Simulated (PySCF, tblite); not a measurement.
# C6H10B2: geometry, infrared bands and NMR shifts

Aim: predict the infrared bands and NMR shifts of C6H10B2 (`BB[C@@H]1CCC12C=C2`).

Programs: tblite 0.8.0 and PySCF 2.14.0, with density-fitted response routines of our own. Each step states its level of theory. These are calculated values for one molecule in the gas phase, unless marked as measured. Atoms count from 0, in the outputs and in this text.

## 1. Starting geometry

18 atoms, charge 0, multiplicity 1; geometry from: force field or distance geometry start.

Bonds of the start (Å): B0–B1 1.67, B1–C2 1.55, C2–C3 1.54, C3–C4 1.53, C4–C5 1.46, C5–C6 1.48, C6–C7 1.35, C5–C2 1.45, C7–C5 1.46, B0–H8 1.18, B0–H9 1.17, B1–H10 1.21, C2–H11 1.10, C3–H12 1.11, C3–H13 1.11, C4–H14 1.12, C4–H15 1.11, C6–H16 1.09, C7–H17 1.09.

## 2. Relaxing the molecule with GFN2-xTB

Job settings and geometry (Å):

```
{"job": {"kind": "relax", "xc": "GFN2-xTB", "basis": "xTB"}, "charge": 0, "multiplicity": 1}
B      2.797300     0.410100     0.422900
B      1.620500    -0.565600    -0.249700
C      0.176900    -0.520300     0.308600
C     -0.678000    -1.456600    -0.573400
C     -1.569400    -0.291600    -0.992800
C     -0.779000     0.507100    -0.066100
C     -1.363900     1.317700     1.025000
C     -0.706500     1.963900     0.045300
H      2.418500     1.437200     0.861300
H      3.698400    -0.115500     0.961600
H      2.010800    -1.660500    -0.573000
H      0.148000    -0.774800     1.380600
H     -1.272500    -2.175200     0.033500
H     -0.145500    -1.842500    -1.463300
H     -1.467600    -0.030200    -2.074500
H     -2.605400    -0.422700    -0.620500
H     -1.921600     1.319000     1.955900
H     -0.370000     2.906700    -0.393200
```

Launch:

```bash
$ OMP_NUM_THREADS=1 python probes_run.py task.json out
```

One launch serves the whole session: the jobs run in the order shown.

The program printed:

```text
step      E/eV     max force
  0    -549.85099    2.696
  1    -550.24137    2.315
  2    -550.41541    2.447
  3    -550.52524    0.936
  4    -550.62092    1.195
  5    -550.73248    0.676
  6    -550.75798    0.465
  7    -550.79673    0.606
  8    -550.83022    0.886
  9    -550.87369    0.756
 10    -550.91251    0.464
 11    -550.95045    0.478
 12    -550.98335    0.550
 13    -551.01422    0.429
 14    -551.04410    0.411
 15    -551.07237    0.385
 16    -551.09804    0.422
 17    -551.12069    0.343
 18    -551.14076    0.328
 19    -551.15983    0.341
 20    -551.17521    0.353
 21    -551.18353    0.375
 22    -551.19223    0.236
 23    -551.19970    0.215
 24    -551.21173    0.202
 25    -551.21639    0.180
 26    -551.22088    0.128
 27    -551.22332    0.119
 28    -551.22577    0.128
 29    -551.22842    0.151
 30    -551.23151    0.161
 31    -551.23400    0.117
 32    -551.23568    0.096
 33    -551.23688    0.070
 34    -551.23775    0.056
 35    -551.23831    0.054
 36    -551.23866    0.042
 37    -551.23892    0.045
 38    -551.23919    0.045
 39    -551.23945    0.049
 40    -551.23970    0.049
 41    -551.23995    0.035
 42    -551.24026    0.042
 43    -551.24061    0.042
 44    -551.24096    0.051
 45    -551.24124    0.040
 46    -551.24146    0.040
 47    -551.24169    0.045
 48    -551.24197    0.041
 49    -551.24226    0.051
 50    -551.24253    0.043
 51    -551.24281    0.038
 52    -551.24310    0.043
 53    -551.24340    0.039
 54    -551.24367    0.038
 55    -551.24388    0.031
 56    -551.24405    0.036
 57    -551.24424    0.043
 58    -551.24445    0.034
 59    -551.24465    0.029
 60    -551.24482    0.035
 61    -551.24497    0.037
 62    -551.24512    0.036
 63    -551.24527    0.031
 64    -551.24543    0.031
 65    -551.24559    0.034
 66    -551.24573    0.033
 67    -551.24587    0.030
 68    -551.24599    0.031
 69    -551.24610    0.025
 70    -551.24622    0.025
 71    -551.24635    0.025
 72    -551.24647    0.025
 73    -551.24656    0.024
 74    -551.24663    0.018
 75    -551.24668    0.016
 76    -551.24675    0.022
 77    -551.24683    0.027
 78    -551.24695    0.031
 79    -551.24710    0.035
 80    -551.24725    0.031
 81    -551.24739    0.027
 82    -551.24752    0.031
 83    -551.24768    0.033
 84    -551.24791    0.041
 85    -551.24824    0.045
 86    -551.24858    0.040
 87    -551.24884    0.040
 88    -551.24904    0.034
 89    -551.24922    0.038
 90    -551.24944    0.040
 91    -551.24963    0.035
 92    -551.24977    0.030
 93    -551.24987    0.026
 94    -551.24998    0.028
 95    -551.25014    0.039
 96    -551.25034    0.036
 97    -551.25053    0.033
 98    -551.25072    0.039
 99    -551.25094    0.038
100    -551.25141    0.073
101    -551.25197    0.092
102    -551.25266    0.075
103    -551.25316    0.057
104    -551.25340    0.037
105    -551.25359    0.066
106    -551.25381    0.056
107    -551.25421    0.043
108    -551.25460    0.058
109    -551.25488    0.066
110    -551.25521    0.057
111    -551.25566    0.044
112    -551.25616    0.047
113    -551.25662    0.052
114    -551.25706    0.067
115    -551.25745    0.058
116    -551.25792    0.057
117    -551.25839    0.051
118    -551.25880    0.059
119    -551.25918    0.028
120    -551.25933    0.021
121    -551.25941    0.030
122    -551.25947    0.016
123    -551.25952    0.011
124    -551.25957    0.022
125    -551.25961    0.027
126    -551.25966    0.025
127    -551.25970    0.018
128    -551.25976    0.018
129    -551.25982    0.025
130    -551.25991    0.040
131    -551.26007    0.044
132    -551.26033    0.047
133    -551.26068    0.043
134    -551.26106    0.043
135    -551.26142    0.041
136    -551.26168    0.031
137    -551.26190    0.041
138    -551.26215    0.038
139    -551.26243    0.045
140    -551.26277    0.043
141    -551.26321    0.050
142    -551.26376    0.050
143    -551.26429    0.055
144    -551.26497    0.059
145    -551.26552    0.082
146    -551.26637    0.085
147    -551.26708    0.067
148    -551.26778    0.091
149    -551.26834    0.060
150    -551.26894    0.091
151    -551.26965    0.046
152    -551.27013    0.046
153    -551.27095    0.056
154    -551.27109    0.116
155    -551.27170    0.072
156    -551.27205    0.046
157    -551.27233    0.037
158    -551.27258    0.038
159    -551.27274    0.037
160    -551.27286    0.027
161    -551.27296    0.020
162    -551.27304    0.025
163    -551.27314    0.023
164    -551.27319    0.015
165    -551.27324    0.012
166    -551.27328    0.015
167    -551.27331    0.012
168    -551.27333    0.009
```

The steps of the relaxation: (not every step is listed)

| step | energy from step 0 (eV) | largest force (eV/Å) |
| --- | --- | --- |
| 0 | 0.0000 | 2.6964 |
| 1 | -0.3904 | 2.3153 |
| 2 | -0.5644 | 2.4470 |
| 3 | -0.6743 | 0.9360 |
| 4 | -0.7699 | 1.1945 |
| 5 | -0.8815 | 0.6758 |
| 6 | -0.9070 | 0.4650 |
| 7 | -0.9457 | 0.6063 |
| 8 | -0.9792 | 0.8865 |
| 23 | -1.3487 | 0.2152 |
| 38 | -1.3882 | 0.0447 |
| 53 | -1.3924 | 0.0392 |
| 68 | -1.3950 | 0.0309 |
| 83 | -1.3967 | 0.0329 |
| 98 | -1.3997 | 0.0393 |
| 113 | -1.4056 | 0.0522 |
| 128 | -1.4088 | 0.0182 |
| 143 | -1.4133 | 0.0554 |
| 158 | -1.4216 | 0.0376 |
| 163 | -1.4221 | 0.0226 |
| 164 | -1.4222 | 0.0151 |
| 165 | -1.4222 | 0.0121 |
| 166 | -1.4223 | 0.0153 |
| 167 | -1.4223 | 0.0124 |
| 168 | -1.4223 | 0.0092 |

Close pairs (by a distance rule), those that changed most:

| bond | before (Å) | after (Å) | change (Å) |
| --- | --- | --- | --- |
| C2–C5 | 1.452 | 1.530 | +0.078 |
| C4–C5 | 1.457 | 1.524 | +0.068 |
| B0–B1 | 1.670 | 1.621 | -0.049 |
| C6–C7 | 1.345 | 1.306 | -0.039 |
| B1–C2 | 1.548 | 1.583 | +0.034 |
| C7–H17 | 1.093 | 1.062 | -0.031 |
| C5–C7 | 1.463 | 1.492 | +0.029 |
| B1–H10 | 1.207 | 1.178 | -0.029 |

The final coordinates are the input of the step that follows.

## 3. Infrared spectrum with GFN2-xTB

Job settings and geometry (Å):

```
{"job": {"kind": "ir", "xc": "GFN2-xTB", "basis": "xTB"}, "charge": 0, "multiplicity": 1}
B      2.493482     0.647641     0.459891
B      1.678448    -0.708204     0.105799
C      0.109994    -0.838808     0.274165
C     -0.742313    -1.519152    -0.829818
C     -1.684137    -0.303057    -0.873393
C     -0.788672     0.393252     0.144914
C     -1.142282     1.407307     1.178430
C     -0.385717     1.828615     0.200804
H      2.763649     1.456619    -0.346963
H      2.899701     0.886075     1.535368
H      2.207180    -1.689926    -0.274103
H     -0.046507    -1.331532     1.242505
H     -1.215825    -2.453686    -0.535650
H     -0.198896    -1.677739    -1.758687
H     -1.753768     0.192522    -1.841580
H     -2.692991    -0.507567    -0.513819
H     -1.655333     1.603938     2.088682
H      0.145227     2.620018    -0.268205
```

The program printed:

```text
mode    cm-1     km/mol
  1      38.8      0.03
  2      67.4      0.30
  3     109.2      0.32
  4     213.2      0.89
  5     245.9      0.30
  6     312.6      0.83
  7     343.3      2.08
  8     370.2      1.59
  9     445.2      0.72
 10     484.2      0.53
 11     584.3      5.06
 12     678.4     28.24
 13     687.7      0.43
 14     727.4     13.98
 15     758.1     54.27
 16     769.4     59.43
 17     801.7     14.07
 18     838.0      0.86
 19     865.5     57.12
 20     927.4      4.92
 21     946.6      8.28
 22     957.5     17.29
 23     971.0      0.41
 24    1009.1     10.75
 25    1039.6      0.67
 26    1063.0      2.25
 27    1107.1      5.74
 28    1127.5     13.35
 29    1170.6      4.89
 30    1174.5      7.81
 31    1184.5      0.72
 32    1202.3      3.22
 33    1235.1      0.06
 34    1256.2      3.43
 35    1371.9     26.78
 36    1470.9      0.13
 37    1488.7      0.21
 38    1755.6     19.42
 39    2566.6    132.64
 40    2603.4     90.57
 41    2613.0    127.43
 42    2886.0     36.31
 43    2973.6     20.16
 44    2991.6     55.08
 45    3004.4     73.52
 46    3016.4     52.13
 47    3208.8     16.58
 48    3234.1     10.37
```

Which atoms move in the most intense modes:

| cm⁻¹ | km/mol | atoms |
| --- | --- | --- |
| 758 | 54.3 | H10 18 %, H8 17 %, B0 14 %, H9 14 % |
| 769 | 59.4 | H10 23 %, B1 22 % |
| 866 | 57.1 | H10 28 %, B0 26 %, B1 15 %, H9 10 % |
| 2567 | 132.6 | H10 92 % |
| 2603 | 90.6 | H8 57 %, H9 37 % |
| 2613 | 127.4 | H9 55 %, H8 35 %, B0 11 % |
| 2992 | 55.1 | H14 58 %, H15 37 % |
| 3004 | 73.5 | H12 70 %, H13 14 % |

## 4. Nuclear shieldings: PBE0/pcSseg-1

Same as in step 3 but for these lines:

```diff
@@ -1,2 +1,2 @@
-{"job": {"kind": "ir", "xc": "GFN2-xTB", "basis": "xTB"}, "charge": 0, "multiplicity": 1}
+{"job": {"kind": "nmr", "xc": "PBE0", "basis": "pcSseg-1"}, "charge": 0, "multiplicity": 1}
 B      2.493482     0.647641     0.459891
```

Method: GIAO PBE0/pcSseg-1 NMR shielding, non-relativistic, gas phase.

The program printed:

```text
coarse grid: 14888 points
cycle   1  E = -283.6862308691  dE =  1.098e+00  |g| = 3.860e-01  |ddm| = 3.863e+00
cycle   2  E = -283.6835672587  dE =  2.664e-03  |g| = 4.227e-01  |ddm| = 9.281e-01
cycle   3  E = -283.7308769598  dE = -4.731e-02  |g| = 7.989e-02  |ddm| = 5.561e-01
cycle   4  E = -283.7322835945  dE = -1.407e-03  |g| = 2.558e-02  |ddm| = 1.036e-01
cycle   5  E = -283.7324356556  dE = -1.521e-04  |g| = 7.091e-03  |ddm| = 2.932e-02
cycle   6  E = -283.7324462147  dE = -1.056e-05  |g| = 3.426e-03  |ddm| = 8.500e-03
cycle   7  E = -283.7324491191  dE = -2.904e-06  |g| = 5.449e-04  |ddm| = 3.495e-03
final grid: 143384 points
cycle   8  E = -283.7796406584  dE = -4.504e-05  |g| = 7.870e-03  |ddm| = 4.211e-02
cycle   9  E = -283.7796330885  dE =  7.570e-06  |g| = 9.722e-03  |ddm| = 2.026e-02
cycle  10  E = -283.7796577498  dE = -2.466e-05  |g| = 1.338e-03  |ddm| = 1.134e-02
cycle  11  E = -283.7796581862  dE = -4.363e-07  |g| = 2.185e-04  |ddm| = 1.452e-03
cycle  12  E = -283.7796581946  dE = -8.416e-09  |g| = 1.172e-04  |ddm| = 2.824e-04
cycle  13  E = -283.7796581979  dE = -3.300e-09  |g| = 3.636e-05  |ddm| = 1.285e-04
cycle  14  E = -283.7796581982  dE = -3.275e-10  |g| = 5.456e-06  |ddm| = 4.178e-05
converged SCF energy = -283.7796581982

GIAO shielding tensors (ppm)
atom      isotropic    diamagn.    paramagn.     s11        s22        s33       span
  0 B       -2.782     196.046    -198.827   -138.099    -10.358    140.112    278.211
  1 B       -3.167     191.723    -194.891   -111.831    -11.787    114.116    225.947
  2 C      123.365     249.441    -126.077     99.228    126.064    144.801     45.572
  3 C      167.549     250.734     -83.184    156.107    164.943    181.598     25.491
  4 C      152.690     248.311     -95.621    131.124    148.185    178.762     47.637
  5 C      156.427     242.485     -86.058    107.201    117.556    244.523    137.322
  6 C       51.606     256.628    -205.022    -90.004     65.472    179.350    269.354
  7 C       53.760     254.305    -200.545    -82.401     65.416    178.266    260.667
  8 H       21.726      30.011      -8.284      8.181     25.281     31.716     23.535
  9 H       21.960      29.456      -7.496      9.423     25.394     31.062     21.639
 10 H       22.299      29.131      -6.832     11.897     25.591     29.409     17.512
 11 H       28.445      31.257      -2.811     25.110     28.036     32.190      7.080
 12 H       29.425      29.830      -0.405     26.135     26.896     35.243      9.109
 13 H       29.685      30.772      -1.087     26.484     27.388     35.181      8.697
 14 H       29.804      30.335      -0.532     26.813     27.431     35.168      8.355
 15 H       29.447      30.136      -0.689     26.499     27.493     34.351      7.852
 16 H       23.990      33.454      -9.464     20.563     25.498     25.909      5.346
 17 H       24.168      33.119      -8.950     20.067     25.950     26.487      6.420
```

Run time: 27 s. Hardware: 1 thread of Arm Neoverse V2, shared host; peak memory 0.88 GiB.

Shifts follow as δ = σ(reference) − σ, with reference shieldings (ppm) from runs at the same level and on the same kind of geometry: 1H TMS 31.72, 13C TMS 186.9, 11B BF3·OEt2 100.1. The references are single molecules in the gas phase. Atoms listed in one row are averaged.

| atoms | environment | σ (ppm) | δ (ppm) | δ scaled to CDCl3 |
| --- | --- | --- | --- | --- |
| C6 | alkene CH | 51.6 | 135.3 | 130.2 |
| C7 | alkene CH | 53.8 | 133.2 | 128.1 |
| C2 | sp3 CH bonded to B | 123.4 | 63.6 | 60.1 |
| C4 | sp3 CH2 in a ring | 152.7 | 34.2 | 31.5 |
| C5 | three-membered-ring carbon | 156.4 | 30.5 | 27.9 |
| C3 | sp3 CH2 in a ring | 167.5 | 19.4 | 17.0 |
| H8, H9 | hydrogen on a boron bonded to B | 21.84 | 9.87 | – |
| H10 | hydrogen on a boron bonded to C, B | 22.30 | 9.42 | – |
| H16 | hydrogen on an alkene CH | 23.99 | 7.73 | 7.39 |
| H17 | hydrogen on an alkene CH | 24.17 | 7.55 | 7.22 |
| H11 | hydrogen on an sp3 CH bonded to B | 28.45 | 3.27 | 3.19 |
| H12 | hydrogen on an sp3 CH2 in a ring | 29.42 | 2.29 | 2.27 |
| H15 | hydrogen on an sp3 CH2 in a ring | 29.45 | 2.27 | 2.24 |
| H13 | hydrogen on an sp3 CH2 in a ring | 29.68 | 2.03 | 2.02 |
| H14 | hydrogen on an sp3 CH2 in a ring | 29.80 | 1.91 | 1.91 |
| B1 | boron bonded to C, B, H | -3.2 | 103.2 | – |
| B0 | boron bonded to B, 2 H | -2.8 | 102.8 | – |

The scaled column applies a straight-line fit of computed shieldings to shifts measured in CDCl3 (root-mean-square error 0.16 ppm for H, 1.9 ppm for C).

Charges from the same density, by scheme (e):

| atoms | Mulliken | IAO | Hirshfeld | ESP fit |
| --- | --- | --- | --- | --- |
| B0 | -0.09 | -0.11 | 0.06 | 0.18 |
| B1 | 0.19 | 0.04 | 0.10 | 0.06 |
| C2 | -0.36 | -0.25 | -0.10 | -0.01 |
| C3 | -0.18 | -0.25 | -0.07 | -0.26 |
| C4 | -0.09 | -0.29 | -0.08 | -0.08 |
| C5 | -0.23 | 0.04 | 0.00 | 0.22 |
| C6 | -0.02 | -0.15 | -0.04 | -0.34 |
| C7 | -0.07 | -0.17 | -0.04 | -0.21 |

Mayer bond orders: B0–B1 1.10, B1–C2 0.94, C2–C3 1.03, C3–C4 1.06, C4–C5 0.98, C5–C6 0.92, C6–C7 1.72, C5–C2 0.94, C7–C5 0.92.

Ring of atoms C2, C3, C4, C5: NICS(0) -0.8, NICS(1) 0.3, NICS(1)zz 1.6 ppm (means of both faces).

Ring of atoms C5, C6, C7: NICS(0) -30.1, NICS(1) -9.0, NICS(1)zz -16.0 ppm (means of both faces).

In rings of three or four atoms NICS is ruled by the nearby σ bonds, so it says little on aromaticity.

## 5. Summary of results

```
                                                              quantity                                                     value
                             strongest single infrared mode (GFN2-xTB)                                     2567 cm⁻¹, 133 km/mol
                                          zero-point energy (GFN2-xTB)                                             87.1 kcal/mol
                                13C shifts against TMS (PBE0/pcSseg-1)                  135.3, 133.2, 63.6, 34.2, 30.5, 19.4 ppm
1H shifts against TMS (PBE0/pcSseg-1, means over atoms taken as alike)  9.87, 9.42, 7.73, 7.55, 3.27, 2.29, 2.27, 2.03, 1.91 ppm
                           11B shifts against BF3·OEt2 (PBE0/pcSseg-1)                                          103.2, 102.8 ppm
```

**Reading.** Relaxing lowered the energy by 1.422 eV in 168 steps; the close pair that moved most is C2–C5, from 1.452 to 1.530 Å. All 48 modes are real, so the xTB geometry is a minimum. The strongest single mode, at 2567 cm⁻¹, moves mainly H10. GFN2-xTB is a fitted tight-binding method: band positions and strengths are rough. Its intensities can rank the bands wrongly.
